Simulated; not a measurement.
**Si4IrPt: from a guess to a relaxed structure**

Aim: relax a trial structure of Si4IrPt and see where it ends.

Program: an electronic-structure code. Level of theory: DFT PBE, scalar-relativistic, plane waves, PAW. These are calculated values, not measurements.

**1. The system as given**

The structure is cubic, space group F-43m (No. 216). The conventional cell has a = 7.354 Å, b = 7.354 Å, c = 7.354 Å, α = 90.00°, β = 90.00°, γ = 90.00°. Si (site symmetry 3m) is surrounded by 6 Si at 2.60 Å and 3 Ir at 3.05 Å and 3 Pt at 3.05 Å. Around Ir (site symmetry -43m) lie 12 Si at 3.05 Å and 4 Pt at 3.18 Å. Pt (site symmetry -43m) has 12 Si at 3.05 Å and 4 Ir at 3.18 Å as nearest neighbours.

Structure file:

```xyz
6
Lattice="0.0000 3.6771 3.6771 3.6771 0.0000 3.6771 3.6771 3.6771 0.0000" Properties=species:S:1:pos:R:3 pbc="T T T"
Si    4.5964    4.5964    2.7578
Si    4.5964    2.7578    4.5964
Si    2.7578    4.5964    4.5964
Si    2.7578    2.7578    2.7578
Ir    0.0000    0.0000    0.0000
Pt    5.5157    5.5157    5.5157
```

The cell is invented: species swapped into a database cell of ZrZnNi4 (F-43m, No. 216), with Ir on the Zr sites, Pt on the Zn sites and Si on the Ni sites. Lengths come from tabulated atomic sizes and are only a guess.

**2. The guess as it stands, on a coarse mesh**

File input.yaml:

```yaml
crystal:
  lattice:
    - [0.0, 3.67711461, 3.67711461]
    - [3.67711461, 0.0, 3.67711461]
    - [3.67711461, 3.67711461, 0.0]
  atoms:
    - { symbol: Si, position: [0.375, 0.375, 0.875] }
    - { symbol: Si, position: [0.375, 0.875, 0.375] }
    - { symbol: Si, position: [0.875, 0.375, 0.375] }
    - { symbol: Si, position: [0.375, 0.375, 0.375] }
    - { symbol: Ir, position: [0.0, 0.0, 0.0] }
    - { symbol: Pt, position: [0.75, 0.75, 0.75] }
basis:
  ecutwfc: 420
kpoints:
  mp_grid: { grid: [4, 4, 4] }
hamiltonian:
  xc: pbe
scf:
  occupations: { method: gaussian, width: 0.1 }
  lower_state_search: "off"
output:
  forces: true
  stress: true
  eigenvalues: true
```

Run with:

```console
dft run input.yaml --threads 1 --pin off --max-ram 2560MiB --backend cpu --events-out ev --progress --plain --runs-dir out
```

Output, shortened:

```text
Warning: RAYON_NUM_THREADS=1 ignored (pool sized by the plan → 1); use --threads N
[...]
Pseudopotentials: kind: paw
Pseudopotential: Si, paw, valence charge 4, recommended cutoff 420 eV (normal), Si.paw
Pseudopotential: Ir, paw, valence charge 17, recommended cutoff 420 eV (normal), Ir.paw
Pseudopotential: Pt, paw, valence charge 18, recommended cutoff 420 eV (normal), Pt.paw
Functional definition: PBE
[...]
Crystal: 6 atoms, lattice volume = 99.438 Å³
Basis set: ecut = 420 eV, 1917 PW (Γ), exchange–correlation on 72×72×72 points (8 copies of the dense FFT grid, shifted against one another)
Bands: 32, of which v1, the nominal top of the filled ones, is band 26 counted from 1 (25 counted from 0)
Symmetry: 24 space group operations
Space group: F-43m (ITA 216), of the structure as read, at distance tolerance 4.6e-5 Å
k-points: 8 of 64 (time reversal used)
[...]
SCF iter   1: F=—  HF=-26998.180331 eV  |F-HF|=—  |Δ(HF+E_count)|=         —  Δρ=5.35e-3  dr2=7.80e-2  ethr=1.77e-3  ⟨swp⟩=5.6  Hψ=1085  notcnv=0
[...]
SCF iter   6: F=-26998.172497 eV  HF=-26998.172497 eV  |F-HF|=5.60e-9  |Δ(HF+E_count)|=   5.84e-8  Δρ=3.60e-6  dr2=1.54e-8  ethr=1.96e-10  ⟨swp⟩=7.0  Hψ=1092  notcnv=0
[...]
SCF converged after 6 iterations
Free energy (F): -26998.172497 eV
[...]
E sigma→0 (E₀):  -26998.159793 eV
Entropy (-TS):   -0.025408 eV (-4.235 meV/atom)
Fermi energy:    12.625630 eV
[...]
--- Forces (eV/Å), atoms counted from 1 ---
  atom   1  Si     0.07337755     0.07337755    -0.07337755
  atom   2  Si     0.07337755    -0.07337755     0.07337755
  atom   3  Si    -0.07337755     0.07337755     0.07337755
  atom   4  Si    -0.07337755    -0.07337755    -0.07337755
  atom   5  Ir    -0.00000000     0.00000000    -0.00000000
  atom   6  Pt     0.00000000    -0.00000000     0.00000000
[...]
--- Stress (GPa, compression-positive) ---
      -15.689395       0.000000      -0.000000
       -0.000000     -15.689395      -0.000000
       -0.000000      -0.000000     -15.689395
  P = ⅓ Tr σ = -15.6894 GPa (-156.894 kbar)
--- Band table (eV; the first three rows and the last of 8) ---
[...]
```

Wall time 2.4 s (1 thread of Intel Xeon at 2.70GHz, shared host); peak memory 0.35 GiB.

The probe gives pressure -15.7 GPa, largest force 0.13 eV/Å, gap on this mesh none (metal). A cheap, loose relaxation comes first.

**3. A loose first relaxation**

Changes to input.yaml since step 2:

```diff
@@ -25 +25,6 @@
   eigenvalues: true
+relax:
+  adjacent_minimum: "off"
+  f_tol: 0.04
+  max_steps: 70
+  cell: { stress_tol: 0.4 }
```

Run with:

```console
dft run input.yaml --threads 1 --pin off --max-ram 2560MiB --backend cpu --events-out ev --progress --plain --runs-dir out
```

Output:

```text
Warning: RAYON_NUM_THREADS=1 ignored (pool sized by the plan → 1); use --threads N
Engine: dft, x86_64-unknown-linux-gnu
[... 5 set-up lines as earlier in the session ...]
  parameter kappa = 0.804
  parameter beta = 0.06672455060314922
  exchange = pbe_x(kappa = kappa, mu = beta*pi^2/3)
  correlation = pbe_c(beta = beta)
Crystal: 6 atoms, lattice volume = 99.438 Å³
Basis set: ecut = 420 eV, 1917 PW (Γ), exchange–correlation on 72×72×72 points (8 copies of the dense FFT grid, shifted against one another)
Bands: 32, of which v1, the nominal top of the filled ones, is band 26 counted from 1 (25 counted from 0)
[... 2 set-up lines as earlier in the session ...]
k-points: 8 of 64 (time reversal used)
Non-local potential: Si, projectors of the file, l = 0: 2, l = 1: 2, l = 2: 2
Non-local potential: Ir, projectors of the file, l = 0: 3, l = 1: 2, l = 2: 2, l = 3: 1
Non-local potential: Pt, projectors of the file, l = 0: 3, l = 1: 2, l = 2: 2, l = 3: 1
PAW form: soft (Blöchl's): semilocal exchange-correlation on the pseudo side does not see the compensation charge
PAW one-centre angular grid: Si, 110 points (default); XC on 64 Gauss nodes
PAW one-centre angular grid: Ir, 590 points (default); XC on 64 Gauss nodes
PAW one-centre angular grid: Pt, 590 points (default); XC on 64 Gauss nodes
Initial density: superposition of atomic densities (neutral atoms: chi_scale 0, normalization atom), corrected by the library's trained network
Initial wavefunctions: pseudopotential atomic-orbital guess
Functional: x = pbe(κ = 0.804, μ = 0.2195149727645171), c = pbe(β = 0.06672455060314922)
SCF iter   1: F=—  HF=-26998.180332 eV  |F-HF|=—  |Δ(HF+E_count)|=         —  Δρ=5.35e-3  dr2=7.80e-2  ethr=1.77e-3  ⟨swp⟩=5.6  Hψ=1085  notcnv=0
preconditioner: auto → Resta (q_TF=auto, 2.441 Å⁻¹)  ε∞=14.1  [insulator: Δε(μ)=0.111 eV  Ē_g=6.084 eV  σ=0.100 eV  W_gap=0.53  n_scr=26 (ndim 8)  ℏωp=22.0 eV  f_vac=0.000  D(μ)=4.44/eV (n_scr^D=50)  ε∞_Penn≈14.1]
SCF iter   2: F=—  HF=-26998.174549 eV  |F-HF|=—  |Δ(HF+E_count)|=   5.78e-3  Δρ=2.34e-3  dr2=1.51e-2  ethr=1.53e-4  ⟨swp⟩=1.0  Hψ=320  notcnv=0
preconditioner: auto → Kerker (q_TF=auto, 2.441 Å⁻¹)  [metal: Δε(μ)=0.093 eV  Ē_g=6.075 eV  σ=0.100 eV  W_gap=0.44  n_scr=26 (ndim 8)  ℏωp=22.0 eV  f_vac=0.000  D(μ)=4.74/eV (n_scr^D=50)]
SCF iter   3: F=—  HF=-26998.172650 eV  |F-HF|=—  |Δ(HF+E_count)|=   1.90e-3  Δρ=5.66e-4  dr2=8.93e-4  ethr=2.96e-5  ⟨swp⟩=1.5  Hψ=253  notcnv=0
SCF iter   4: F=—  HF=-26998.172477 eV  |F-HF|=—  |Δ(HF+E_count)|=   1.73e-4  Δρ=9.61e-5  dr2=9.84e-6  ethr=1.75e-6  ⟨swp⟩=2.4  Hψ=337  notcnv=0
SCF iter   5: F=—  HF=-26998.172497 eV  |F-HF|=—  |Δ(HF+E_count)|=   1.96e-5  Δρ=2.65e-5  dr2=1.18e-6  ethr=1.93e-8  ⟨swp⟩=2.0  Hψ=369  notcnv=0
SCF iter   6: F=-26998.172497 eV  HF=-26998.172497 eV  |F-HF|=5.62e-9  |Δ(HF+E_count)|=   5.73e-8  Δρ=3.59e-6  dr2=1.53e-8  ethr=1.96e-10  ⟨swp⟩=7.0  Hψ=1091  notcnv=0
SCF 1 converged in 6 iterations: F = -26998.172497 eV  dr2 = 1.53e-8
relax step   1: F+E_penalty+E_count = -26998.17249678 eV  Δ(F+E_penalty+E_count) = +0.000e0 eV  max|allowed force component| = 7.338e-2 eV/Å  Δτ_max = 0.0000 Å  P = -15.689 GPa  Ω = 99.438 Å³  (6 SCF iters, dr2 threshold 1.00e-7 eV, accepted)
Crystal: 6 atoms, lattice volume = 85.592 Å³
Basis set: ecut = 420 eV, 1687 PW (Γ), exchange–correlation on 72×72×72 points (8 copies of the dense FFT grid, shifted against one another)
Initial density: handed on by an earlier stage of this run
Initial wavefunctions: those handed on with the density
iter 1 solved again at ethr=2.77e-3 eV; its pass at ethr=3.10e-3 eV (dr2=1.41e0 eV) is discarded
SCF iter   1: F=—  HF=-26999.231536 eV  |F-HF|=—  |Δ(HF+E_count)|=         —  Δρ=2.57e-2  dr2=1.41e0  ethr=2.77e-3  ⟨swp⟩=1.0  Hψ=1456  notcnv=0
preconditioner: auto → none  [insulator: Δε(μ)=0.277 eV  Ē_g=6.877 eV  σ=0.100 eV  W_gap=0.68  n_scr=14 (ndim 8)  ℏωp=23.7 eV  f_vac=0.000  D(μ)=5.47/eV (n_scr^D=58)  ε∞_Penn≈12.9]
SCF iter   2: F=—  HF=-26999.005198 eV  |F-HF|=—  |Δ(HF+E_count)|=   2.26e-1  Δρ=6.64e-3  dr2=8.41e-2  ethr=2.77e-3  ⟨swp⟩=2.1  Hψ=369  notcnv=0
SCF iter   3: F=—  HF=-26998.992853 eV  |F-HF|=—  |Δ(HF+E_count)|=   1.23e-2  Δρ=1.99e-3  dr2=6.84e-3  ethr=1.65e-4  ⟨swp⟩=1.0  Hψ=320  notcnv=0
SCF iter   4: F=—  HF=-26998.991891 eV  |F-HF|=—  |Δ(HF+E_count)|=   9.62e-4  Δρ=2.57e-4  dr2=1.40e-4  ethr=1.34e-5  ⟨swp⟩=2.1  Hψ=319  notcnv=0
SCF iter   5: F=—  HF=-26998.991839 eV  |F-HF|=—  |Δ(HF+E_count)|=   5.14e-5  Δρ=8.42e-5  dr2=3.08e-6  ethr=2.75e-7  ⟨swp⟩=2.0  Hψ=375  notcnv=0
SCF iter   6: F=-26998.991841 eV  HF=-26998.991841 eV  |F-HF|=5.43e-8  |Δ(HF+E_count)|=   1.65e-6  Δρ=1.65e-5  dr2=1.87e-7  ethr=1.18e-9  ⟨swp⟩=8.1  Hψ=1086  notcnv=0
SCF 2 converged in 6 iterations: F = -26998.991841 eV  dr2 = 1.87e-7
relax step   2: F+E_penalty+E_count = -26998.99184100 eV  Δ(F+E_penalty+E_count) = -8.193e-1 eV  max|allowed force component| = 1.360e-2 eV/Å  Δτ_max = 0.0040 Å  P = -0.399 GPa  Ω = 85.592 Å³  energy of the carried Pulay correction = +2.915e-3 eV  (6 SCF iters, dr2 threshold 6.00e-7 eV, accepted)
Initial wavefunctions: pseudopotential atomic-orbital guess (no wavefunctions were taken with the density)
iter 1 solved again at ethr=1.29e-6 eV; its pass at ethr=3.10e-3 eV (dr2=6.57e-4 eV) is discarded
SCF iter   1: F=—  HF=-26998.988910 eV  |F-HF|=—  |Δ(HF+E_count)|=         —  Δρ=2.83e-4  dr2=1.07e-5  ethr=1.29e-6  ⟨swp⟩=2.9  Hψ=1665  notcnv=0
preconditioner: auto → none  [insulator: Δε(μ)=0.258 eV  Ē_g=6.964 eV  σ=0.100 eV  W_gap=0.64  n_scr=14 (ndim 8)  ℏωp=23.7 eV  f_vac=0.000  D(μ)=5.79/eV (n_scr^D=58)  ε∞_Penn≈12.6]
SCF iter   2: F=—  HF=-26998.988905 eV  |F-HF|=—  |Δ(HF+E_count)|=   4.51e-6  Δρ=1.33e-4  dr2=2.06e-6  ethr=2.09e-8  ⟨swp⟩=2.6  Hψ=433  notcnv=0
SCF iter   3: F=—  HF=-26998.988915 eV  |F-HF|=—  |Δ(HF+E_count)|=   9.72e-6  Δρ=1.59e-5  dr2=7.08e-8  ethr=4.03e-9  ⟨swp⟩=2.2  Hψ=431  notcnv=0
SCF iter   4: F=—  HF=-26998.988915 eV  |F-HF|=—  |Δ(HF+E_count)|=   4.43e-8  Δρ=3.85e-6  dr2=4.47e-9  ethr=1.39e-10  ⟨swp⟩=3.0  Hψ=495  notcnv=0
iter 5 did not close the SCF: its close was put off for the readings that it lacked (scf_convergence_deferred on its scf_iter line)
SCF iter   5: F=-26998.988915 eV  HF=-26998.988915 eV  |F-HF|=1.34e-9  |Δ(HF+E_count)|=   4.31e-9  Δρ=9.05e-7  dr2=1.68e-9  ethr=8.77e-12  ⟨swp⟩=2.0  Hψ=388  notcnv=0
SCF iter   6: F=-26998.988915 eV  HF=-26998.988915 eV  |F-HF|=2.91e-11  |Δ(HF+E_count)|=  4.77e-10  Δρ=1.68e-7  dr2=4.21e-11  ethr=3.30e-12  ⟨swp⟩=2.0  Hψ=871  notcnv=0
SCF 3 converged in 6 iterations: F = -26998.988915 eV  dr2 = 4.21e-11
relax step   3: F+E_penalty+E_count = -26998.98891500 eV  Δ(F+E_penalty+E_count) = +2.926e-3 eV  max|allowed force component| = 1.358e-2 eV/Å  Δτ_max = 0.0000 Å  P = -0.401 GPa  Ω = 85.592 Å³  stress off target by 4.01e-1 GPa  SCF on the basis re-selected at this cell (its energy is not comparable with the rows above)  (6 SCF iters)
basis re-selected at this cell: Δ(F+E_penalty+E_count) = +2.926e-3 eV, ΔP = -0.002 GPa vs the last step (what re-selecting the basis moved, of the pressure what is left beyond the Pulay correction that the steps carried, after the strain that the cell walked since its last selection, with what the two solves' SCF thresholds leave and, on support functions, any second-order correction that the steps lacked; it is no measure of the basis error at this ecutwfc). This SCF's stress stands 4.01e-1 GPa from its target on what of the cell is left free (relax.cell.stress_tol is 4.00e-1 GPa) and its largest allowed force component is 1.36e-2 eV/Å (relax.f_tol is 4.00e-2 eV/Å): not within both, so this SCF does not close the relaxation
Crystal: 6 atoms, lattice volume = 85.281 Å³
iter 1 solved again at ethr=1.78e-6 eV; its pass at ethr=3.10e-3 eV (dr2=9.09e-4 eV) is discarded
SCF iter   1: F=—  HF=-26998.989451 eV  |F-HF|=—  |Δ(HF+E_count)|=         —  Δρ=6.59e-4  dr2=9.53e-4  ethr=1.78e-6  ⟨swp⟩=2.0  Hψ=1172  notcnv=0
preconditioner: auto → none  [insulator: Δε(μ)=0.267 eV  Ē_g=6.985 eV  σ=0.100 eV  W_gap=0.66  n_scr=14 (ndim 8)  ℏωp=23.8 eV  f_vac=0.000  D(μ)=5.82/eV (n_scr^D=58)  ε∞_Penn≈12.6]
SCF iter   2: F=—  HF=-26998.989283 eV  |F-HF|=—  |Δ(HF+E_count)|=   1.67e-4  Δρ=1.32e-4  dr2=2.96e-5  ethr=1.78e-6  ⟨swp⟩=2.2  Hψ=326  notcnv=0
SCF iter   3: F=—  HF=-26998.989282 eV  |F-HF|=—  |Δ(HF+E_count)|=   1.35e-6  Δρ=4.97e-5  dr2=3.79e-6  ethr=5.80e-8  ⟨swp⟩=2.2  Hψ=334  notcnv=0
iter 4 did not close the SCF: its close was put off for the readings that it lacked (scf_convergence_deferred on its scf_iter line)
SCF iter   4: F=-26998.989281 eV  HF=-26998.989281 eV  |F-HF|=2.82e-7  |Δ(HF+E_count)|=   6.51e-7  Δρ=1.37e-5  dr2=3.51e-7  ethr=7.44e-9  ⟨swp⟩=2.1  Hψ=377  notcnv=0
iter 5 did not close the SCF: its close was put off for the readings that it lacked (scf_convergence_deferred on its scf_iter line)
SCF iter   5: F=-26998.989281 eV  HF=-26998.989281 eV  |F-HF|=1.47e-9  |Δ(HF+E_count)|=   8.91e-8  Δρ=2.66e-6  dr2=4.86e-9  ethr=6.88e-10  ⟨swp⟩=2.1  Hψ=386  notcnv=0
SCF iter   6: F=-26998.989281 eV  HF=-26998.989281 eV  |F-HF|=2.07e-10  |Δ(HF+E_count)|=   1.10e-9  Δρ=6.89e-7  dr2=3.75e-10  ethr=9.53e-12  ⟨swp⟩=1.5  Hψ=719  notcnv=0
SCF 4 converged in 6 iterations: F = -26998.989281 eV  dr2 = 3.75e-10
relax step   4: F+E_penalty+E_count = -26998.98928134 eV  Δ(F+E_penalty+E_count) = -3.663e-4 eV  max|allowed force component| = 1.998e-3 eV/Å  Δτ_max = 0.0007 Å  P = +0.148 GPa  Ω = 85.281 Å³  energy of the carried Pulay correction = +8.203e-5 eV  (6 SCF iters, dr2 threshold 4.02e-7 eV, accepted)
iter 1 solved again at ethr=1.23e-6 eV; its pass at ethr=3.10e-3 eV (dr2=6.26e-4 eV) is discarded
SCF iter   1: F=—  HF=-26998.989240 eV  |F-HF|=—  |Δ(HF+E_count)|=         —  Δρ=4.01e-6  dr2=2.03e-9  ethr=1.23e-6  ⟨swp⟩=2.9  Hψ=1641  notcnv=0
eigensolver tolerance schedule: the retry pair's looser diagonalisation over-reported the residual by 308580.08 of it (diagonalisation noise at an unbounded share of the residual, at the tolerance the schedule requests for it); recorded, not acted on — ethr = c·dr2/N_el stays at c = 1.0e-1
preconditioner: auto → none  [insulator: Δε(μ)=0.265 eV  Ē_g=6.988 eV  σ=0.100 eV  W_gap=0.65  n_scr=14 (ndim 8)  ℏωp=23.8 eV  f_vac=0.000  D(μ)=5.82/eV (n_scr^D=58)  ε∞_Penn≈12.6]
SCF iter   2: F=—  HF=-26998.989230 eV  |F-HF|=—  |Δ(HF+E_count)|=   9.56e-6  Δρ=2.61e-6  dr2=9.92e-10  ethr=3.98e-12  ⟨swp⟩=3.1  Hψ=638  notcnv=0
iter 3 did not close the SCF: its close was put off for the readings that it lacked (scf_convergence_deferred on its scf_iter line)
SCF iter   3: F=-26998.989230 eV  HF=-26998.989230 eV  |F-HF|=9.82e-11  |Δ(HF+E_count)|=  5.38e-10  Δρ=5.48e-7  dr2=1.37e-10  ethr=1.95e-12  ⟨swp⟩=2.0  Hψ=456  notcnv=0
iter 4 did not close the SCF: its close was put off for the readings that it lacked (scf_convergence_deferred on its scf_iter line)
SCF iter   4: F=-26998.989230 eV  HF=-26998.989230 eV  |F-HF|=0.00e0  |Δ(HF+E_count)|=  3.27e-11  Δρ=2.11e-7  dr2=1.17e-11  ethr=1.00e-12  ⟨swp⟩=1.0  Hψ=256  notcnv=0
iter 5 did not close the SCF: its close was put off for the readings that it lacked (scf_convergence_deferred on its scf_iter line)
SCF iter   5: F=-26998.989230 eV  HF=-26998.989230 eV  |F-HF|=3.64e-12  |Δ(HF+E_count)|=  3.64e-12  Δρ=8.13e-8  dr2=2.18e-12  ethr=1.00e-12  ⟨swp⟩=1.0  Hψ=256  notcnv=0
iter 6 did not close the SCF: its close was put off for the readings that it lacked (scf_convergence_deferred on its scf_iter line)
SCF iter   6: F=-26998.989230 eV  HF=-26998.989230 eV  |F-HF|=0.00e0  |Δ(HF+E_count)|=  3.64e-12  Δρ=1.37e-8  dr2=1.91e-13  ethr=1.00e-12  ⟨swp⟩=1.0  Hψ=256  notcnv=0
SCF iter   7: F=-26998.989230 eV  HF=-26998.989230 eV  |F-HF|=0.00e0  |Δ(HF+E_count)|=  7.28e-12  Δρ=1.39e-9  dr2=1.05e-15  ethr=1.00e-12  ⟨swp⟩=1.0  Hψ=544  notcnv=0
SCF 5 converged in 7 iterations: F = -26998.989230 eV  dr2 = 1.05e-15
relax step   5: F+E_penalty+E_count = -26998.98923009 eV  Δ(F+E_penalty+E_count) = +5.125e-5 eV  max|allowed force component| = 2.000e-3 eV/Å  Δτ_max = 0.0000 Å  P = +0.148 GPa  Ω = 85.281 Å³  stress off target by 1.48e-1 GPa  SCF on the basis re-selected at this cell (its energy is not comparable with the rows above)  (7 SCF iters)
basis re-selected at this cell: Δ(F+E_penalty+E_count) = +5.125e-5 eV, ΔP = -0.000 GPa vs the last step (what re-selecting the basis moved, of the pressure what is left beyond the Pulay correction that the steps carried, after the strain that the cell walked since its last selection, with what the two solves' SCF thresholds leave and, on support functions, any second-order correction that the steps lacked; it is no measure of the basis error at this ecutwfc). This SCF's stress stands 1.48e-1 GPa from its target on what of the cell is left free (relax.cell.stress_tol is 4.00e-1 GPa) and its largest allowed force component is 2.00e-3 eV/Å (relax.f_tol is 4.00e-2 eV/Å): within both
SCF converged after 7 iterations
Free energy (F): -26998.989230 eV
Harris-Foulkes:  -26998.989230 eV  (|F-HF|=0.00e0)
Internal energy: -26998.960125 eV  (E = F + TS)
E sigma→0 (E₀):  -26998.974677 eV
Entropy (-TS):   -0.029106 eV (-4.851 meV/atom)
Fermi energy:    15.777109 eV
--- Per-component energies (eV) ---
  E_band       = -350.417278
  E_kinetic    = 1433.433675
  E_local      = -4253.432068  (includes V_loc(G=0)·N_el)
  E_nonlocal   = 375.555062
  E_hartree    = 1709.932746
  E_xc         = -755.450836
  E_vxc        = -796.307345  (∫ρ·V_xc dr)
  E_paw        = -20727.255538  (= ΣΔE_a)
  E_vpaw       = -529.532375  (= ΣTr[D̂ρ^β])
  E_aug_tail   = 0.000281  (compensation charges beyond the density's cutoff)
  E_ewald      = -4781.743448
  E_smearing   = -0.029106  (= −TS)
  E_closure    = 0.000000  (closes the sum)
  Σ components = -26998.989230   (vs F -26998.989230, Δ=0.00e0)
--- Forces (eV/Å), atoms counted from 1 ---
  atom   1  Si    -0.00199972    -0.00199972     0.00199972
  atom   2  Si    -0.00199972     0.00199972    -0.00199972
  atom   3  Si     0.00199972    -0.00199972    -0.00199972
  atom   4  Si     0.00199972     0.00199972     0.00199972
  atom   5  Ir     0.00000000     0.00000000     0.00000000
  atom   6  Pt     0.00000000    -0.00000000    -0.00000000
  max |Σ_I F_I| component: 8.02e-17 eV/Å
--- Stress (GPa, compression-positive) ---
        0.147513       0.000000      -0.000000
        0.000000       0.147513       0.000000
       -0.000000       0.000000       0.147513
  P = ⅓ Tr σ = 0.1475 GPa (1.475 kbar)
--- Band table (eV; the first three rows and the last of 8) ---
  k-point 0: bands = ["-82.6871", "-76.0809", "-36.9360", "-36.9360", "-36.9360", "-32.9932", "-32.9932", "-32.9932", "1.3853", "7.9711", "9.4004", "9.4004", "9.4004", "9.7808", "9.7808", "9.7808", "10.0289", "10.0289", "12.6321", "13.9459", "13.9459", "13.9459", "14.0110", "14.0110", "16.2314", "16.2314", "16.2314", "17.3152", "17.3152", "17.3152", "18.4397", "18.4397"]
  k-point 1: bands = ["-82.6871", "-76.0809", "-36.9360", "-36.9360", "-36.9360", "-32.9934", "-32.9931", "-32.9931", "1.9016", "6.1371", "8.5504", "8.5504", "8.6485", "10.1446", "10.1446", "11.1000", "11.1000", "11.4526", "13.2973", "13.7041", "13.7041", "14.2543", "14.3991", "14.3991", "15.0261", "15.0261", "15.3914", "16.9753", "16.9753", "18.0791", "20.1854", "20.1854"]
  k-point 2: bands = ["-82.6871", "-76.0809", "-36.9361", "-36.9361", "-36.9361", "-32.9936", "-32.9931", "-32.9931", "2.8670", "4.4326", "8.1712", "8.1712", "8.4430", "10.5619", "10.5619", "11.3001", "11.6826", "11.6826", "13.3123", "13.3123", "13.9595", "14.2951", "14.2951", "15.1100", "15.1100", "15.1783", "16.4198", "17.4295", "17.5677", "17.5677", "17.8837", "17.8837"]
  k-point 7: bands = ["-82.6871", "-76.0809", "-36.9362", "-36.9362", "-36.9359", "-32.9936", "-32.9932", "-32.9931", "3.8543", "3.9153", "6.9836", "7.0182", "10.2542", "10.2794", "11.1237", "11.1267", "11.7960", "11.9759", "12.2882", "12.9522", "13.1843", "13.2925", "14.8022", "15.0381", "15.8049", "15.8370", "17.0260", "17.0398", "17.9223", "18.2513", "20.6634", "20.8023"]
--- Relaxed structure (3 steps of the walk, 3 accepted, 2 SCFs on fresh bases) ---
  F+E_penalty+E_count = -26998.98923009 eV   max|allowed force component| = 2.000e-3 eV/Å   (the final SCF, on the basis selected at the relaxed cell)
  cell:  # Å, volume = 85.2806 Å³
    - [4.038082336069755e-33, 3.4936024299961512, 3.4936024299961512]
    - [3.4936024299961512, 2.401194070502047e-33, 3.4936024299961512]
    - [3.4936024299961512, 3.4936024299961512, 1.974456662747042e-34]
  atoms:
    - { symbol: Si, position: [0.3747372361891834, 0.3747372361891834, 0.8757882914324495] }
    - { symbol: Si, position: [0.3747372361891834, 0.8757882914324495, 0.3747372361891834] }
    - { symbol: Si, position: [0.8757882914324495, 0.3747372361891834, 0.3747372361891834] }
    - { symbol: Si, position: [0.3747372361891834, 0.3747372361891834, 0.3747372361891834] }
    - { symbol: Ir, position: [-1.22854725271214e-20, -2.2113850548817037e-20, -2.4570945054240236e-21] }
    - { symbol: Pt, position: [0.7499999999999999, 0.7499999999999999, 0.7499999999999999] }
```

It took 14 s on 1 thread of Intel Xeon at 2.70GHz, shared host; peak memory 0.38 GiB.

The steps of the relaxation:

| step | E - E(step 1) (eV/cell) | largest force component (eV/Å) | pressure (GPa) | volume (Å³) |
| --- | --- | --- | --- | --- |
| 1 | 0.0000 | 0.0734 | -15.69 | 99.44 |
| 2 | -0.8193 | 0.0136 | -0.40 | 85.59 |
| 3 | -0.8164 | 0.0136 | -0.40 | 85.59 |
| 4 | -0.8168 | 0.0020 | 0.15 | 85.28 |
| 5 | -0.8167 | 0.0020 | 0.15 | 85.28 |

Step 1 is the start. Steps 3, 5 each repeat the geometry before them on a plane-wave basis chosen anew, so the energy can jump there without any move.

Lengths and angles in the start's conventional setting:

|  | before | after | change |
| --- | --- | --- | --- |
| a (Å) | 7.354 | 6.987 | -5.0 % |
| b (Å) | 7.354 | 6.987 | -5.0 % |
| c (Å) | 7.354 | 6.987 | -5.0 % |
| volume (Å³/atom) | 16.57 | 14.21 | -14.2 % |
| shortest distance (Å) | 2.600 | 2.465 | -5.2 % |
| space group (0.01 Å) | F-43m | F-43m | same |

The run keeps the 24 symmetry operations of the start, so it could not have lowered the symmetry.

(Continued in part 2 of 2.)
